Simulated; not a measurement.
Debugging the interaction energy of a dimer with the counterpoise correction of BClH₃P, SMILES PBCl (unnamed code's Python interface).

Run as a notebook:

In [1]:
```python
import dft as az
```

In [2]:
```python
BASIS_SET = "def2-SVP"
METHOD = "mp2"
SMEARING = "fermi_dirac"
WIDTH_EV = 0.1
```

In [3]:
```python
FIRST = [
    ("P", (-1.0134, -0.307, -0.606)),
    ("B", (0.7656, 0.2177, -0.0774)),
    ("Cl", (2.1381, -1.0112, -0.1198)),
    ("H", (-1.2308, -1.1116, 0.5838)),
    ("H", (-1.6342, 0.8889, -0.0629)),
    ("H", (0.9747, 1.3232, 0.2823)),
]
SECOND = [
    ("P", (-2.6493, 1.3682, -3.7302)),
    ("B", (-3.1039, -0.4872, -3.9955)),
    ("Cl", (-4.6314, -0.9366, -4.9232)),
    ("H", (-3.7166, 1.5894, -2.7699)),
    ("H", (-1.6378, 1.0794, -2.7281)),
    ("H", (-2.4096, -1.3358, -3.5562)),
]
```

In [4]:
```python
def energy(atoms, ghosts=()):
    molecule = az.Crystal.molecule()
    for symbol, xyz in atoms:
        molecule = molecule.atom(symbol, xyz)
    calc = (
        molecule.calculation()
        .basis(gaussian=BASIS_SET)
        .correlation(METHOD)
        .occupations(SMEARING, width=WIDTH_EV)  # the run then minimises F = E - TS
    )
    deck = calc.input()
    if ghosts:
        deck = deck.set(az.key.basis.gaussian.ghost_atoms, [{"symbol": s, "position_ang": list(xyz)} for s, xyz in ghosts])
    return az.Session.from_dict(deck).plan().execute().report["free_energy_ev"]
```

In [5]:
```python
# ghost atoms carry the functions of the partner
both = energy(FIRST + SECOND)
alone = energy(FIRST) + energy(SECOND)
ghosted = energy(FIRST, SECOND) + energy(SECOND, FIRST)
print(f"dimer {both:.6f} eV")
print(f"interaction, uncorrected   {23.060548 * (both - alone):8.3f} kcal/mol")
print(f"interaction, counterpoise  {23.060548 * (both - ghosted):8.3f} kcal/mol")
print(f"basis-set superposition    {23.060548 * (alone - ghosted):8.3f} kcal/mol")
```
```text
Traceback (most recent call last):
  File "<cell 5>", line 2, in <module>
    both = energy(FIRST + SECOND)
  File "<cell 4>", line 14, in energy
    return az.Session.from_dict(deck).plan().execute().report["free_energy_ev"]
           ~~~~~~~~~~~~~~~~~~~~^^^^^^
dft.RefusalError: invalid value for `basis.gaussian`: such a run doesn't read scf.occupations; remove what it names
```

Find the fault and give the corrected session.

The fault: in this program a Gaussian-basis run takes no smearing. The change:

```diff
--- before
+++ after
@@
 METHOD = "mp2"
-SMEARING = "fermi_dirac"
-WIDTH_EV = 0.1
 
@@
         .correlation(METHOD)
-        .occupations(SMEARING, width=WIDTH_EV)  # the run then minimises F = E - TS
     )
```

Run as a notebook:

(earlier cells as before)

**Cell 2**
```python
BASIS_SET = "def2-SVP"
METHOD = "mp2"
```

**Cell 3**
```python
FIRST = [
    ("P", (-1.0134, -0.307, -0.606)),
    ("B", (0.7656, 0.2177, -0.0774)),
    ("Cl", (2.1381, -1.0112, -0.1198)),
    ("H", (-1.2308, -1.1116, 0.5838)),
    ("H", (-1.6342, 0.8889, -0.0629)),
    ("H", (0.9747, 1.3232, 0.2823)),
]
SECOND = [
    ("P", (-2.6493, 1.3682, -3.7302)),
    ("B", (-3.1039, -0.4872, -3.9955)),
    ("Cl", (-4.6314, -0.9366, -4.9232)),
    ("H", (-3.7166, 1.5894, -2.7699)),
    ("H", (-1.6378, 1.0794, -2.7281)),
    ("H", (-2.4096, -1.3358, -3.5562)),
]
```

**Cell 4**
```python
def energy(atoms, ghosts=()):
    molecule = az.Crystal.molecule()
    for symbol, xyz in atoms:
        molecule = molecule.atom(symbol, xyz)
    calc = (
        molecule.calculation()
        .basis(gaussian=BASIS_SET)
        .correlation(METHOD)
    )
    deck = calc.input()
    if ghosts:
        deck = deck.set(az.key.basis.gaussian.ghost_atoms, [{"symbol": s, "position_ang": list(xyz)} for s, xyz in ghosts])
    return az.Session.from_dict(deck).plan().execute().report["free_energy_ev"]
```

**Cell 5**
```python
# ghost atoms carry the functions of the partner
both = energy(FIRST + SECOND)
alone = energy(FIRST) + energy(SECOND)
ghosted = energy(FIRST, SECOND) + energy(SECOND, FIRST)
print(f"dimer {both:.6f} eV")
print(f"interaction, uncorrected   {23.060548 * (both - alone):8.3f} kcal/mol")
print(f"interaction, counterpoise  {23.060548 * (both - ghosted):8.3f} kcal/mol")
print(f"basis-set superposition    {23.060548 * (alone - ghosted):8.3f} kcal/mol")
```
Output:
```text
dimer -44994.429325 eV
interaction, uncorrected      0.416 kcal/mol
interaction, counterpoise     1.759 kcal/mol
basis-set superposition       1.343 kcal/mol
```

Reading the output:
- Total energies depend on the basis set; only differences at equal settings carry meaning.
- The dimer is a generated trial pose of unrelaxed monomers, not a minimum, so the figure is no binding energy, and the basis set is small.
- It ran for 6.7 s on 1 thread of Arm Neoverse V2, on a shared host, peak memory 0.33 GiB.
